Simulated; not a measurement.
**BiBrO (P4/nmm): all-electron LAPW single point, by script**

Program: an electronic-structure code through its Python package. Level of theory: DFT LDA, all-electron LAPW. These are calculated values, not measurements.

**1. The system**

Symmetry: P4/nmm, No. 129, tetragonal system. The conventional cell has a = 3.916 Å, b = 3.916 Å, c = 8.077 Å, α = 90.00°, β = 90.00°, γ = 90.00°. Bi (site symmetry 4mm) is surrounded by 4 O at 2.32 Å and 4 Br at 3.18 Å. Br (site symmetry 4mm) is surrounded by 4 Bi at 3.18 Å. O (site symmetry -4m2) has 4 Bi at 2.32 Å as nearest neighbours.

The script holds or builds the structure itself.

**2. The code**

Input file bibro.py:

```python
# -*- coding: utf-8 -*-
"""BiBrO with all its electrons on LAPW."""

import dft as az
import numpy as np


def main():
    lattice = az.Lattice.of(
        (3.916, 0.0, 0.0),
        (0.0, 3.916, 0.0),
        (0.0, 0.0, 8.077),
    )
    sites = [
        ("Bi", (0.0, 0.5, 0.154)),
        ("Bi", (0.5, 0.0, 0.846)),
        ("Br", (0.0, 0.5, 0.653)),
        ("Br", (0.5, 0.0, 0.347)),
        ("O", (0.0, 0.0, 0.0)),
        ("O", (0.5, 0.5, 0.0)),
    ]
    crystal = az.Crystal(lattice=lattice)
    for symbol, position in sites:
        crystal = crystal.atom(symbol, position)

    setup = (
        crystal.calculation()
        .functional("lda")
        .kpoints(density=2.3)
        .occupations(az.OccupationsMethod.FIXED)  # whole-number filling, right only where there is a gap
        .mixing("anderson", preconditioner="kerker")
        .scf(tolerance=1e-07, max_iterations=100)
        .pseudopotentials("all_electron", lapw=True)
        .density_of_states(energy_step=0.05)
        .stress()
    )
    def show(event):
        row = event["data"]
        if event["event"] == "scf_iter" and row.get("harris_foulkes_ev") is not None:
            print(f"  iteration {row['iter']:3d}  Harris-Foulkes {row['harris_foulkes_ev']:.5f} eV  residual {row['dr2_ev']:.2e}")


    done = setup.session().plan().execute(on_event=show)
    summary = done.report

    for key in ("converged", "n_iterations", "n_electrons", "n_kpoints", "n_pw", "n_symmetry_ops", "free_energy_ev", "fermi_energy_ev"):
        print(f"{key:18s} {summary[key]}")

    dos = done.density_of_states()
    energy = np.asarray(dos.energies_ev) - dos.fermi_ev
    states, count = np.asarray(dos.spin_summed_g_bin_mean_per_ev), np.asarray(dos.spin_summed_integrated)
    g_fermi = float(np.interp(0.0, energy, states))
    print(f"g(E_F) = {g_fermi:.3f} states/eV per cell")
    for low, high in ((-10, -6), (-6, -3), (-3, 0), (0, 3)):
        print(f"states between {low} and {high} eV: {np.interp(high, energy, count) - np.interp(low, energy, count):.3f}")

    # the stress is positive in compression
    print("pressure by term (GPa)")
    for term, tensor in summary["stress_terms_gpa"].items():
        if np.any(tensor):
            print(f"  {term:28s} {np.trace(np.array(tensor)) / 3:12.3f}")
    print(f"  {'total':28s} {np.trace(np.array(summary['stress_gpa'])) / 3:12.3f}")

    errors = summary["lapw_basis_errors"]
    print(f"estimated basis error {1000 * errors['total_ev_per_atom']:.3f} meV/atom, target {1000 * errors['basis_error_target_ev_per_atom']:.3f}")
    for sphere in errors["spheres"]:
        print(f"  {sphere['species']:2s} muffin-tin radius {sphere['muffin_tin_radius_ang']:.3f} A, core shells {sphere['core_shells']}")


if __name__ == "__main__":
    main()
```

**3. The calls as engine input**

The engine receives this input:

```yaml
crystal:
  lattice:
    - [3.916, 0.0, 0.0]
    - [0.0, 3.916, 0.0]
    - [0.0, 0.0, 8.077]
  atoms:
    - { symbol: Bi, position: [0.0, 0.5, 0.154] }
    - { symbol: Bi, position: [0.5, 0.0, 0.846] }
    - { symbol: Br, position: [0.0, 0.5, 0.653] }
    - { symbol: Br, position: [0.5, 0.0, 0.347] }
    - { symbol: O, position: [0.0, 0.0, 0.0] }
    - { symbol: O, position: [0.5, 0.5, 0.0] }
kpoints:
  mp_grid:
    kspacing: 0.4347826086956522
hamiltonian:
  xc: lda
  pseudopotentials:
    kind: all_electron
    lapw: {}
scf:
  max_iter: 100
  convergence:
    dr2_threshold: 1.0e-07
  mixing:
    algorithm: anderson
    preconditioner: kerker
  occupations:
    method: fixed
output:
  dos:
    de: 0.05
  stress: true
```

**4. Launch**

Launch:

```sh
> python bibro.py
```

What time and memory should one allow on 1 thread of Arm Neoverse V2, shared host?

About 92 s, with a peak of 0.74 GiB.
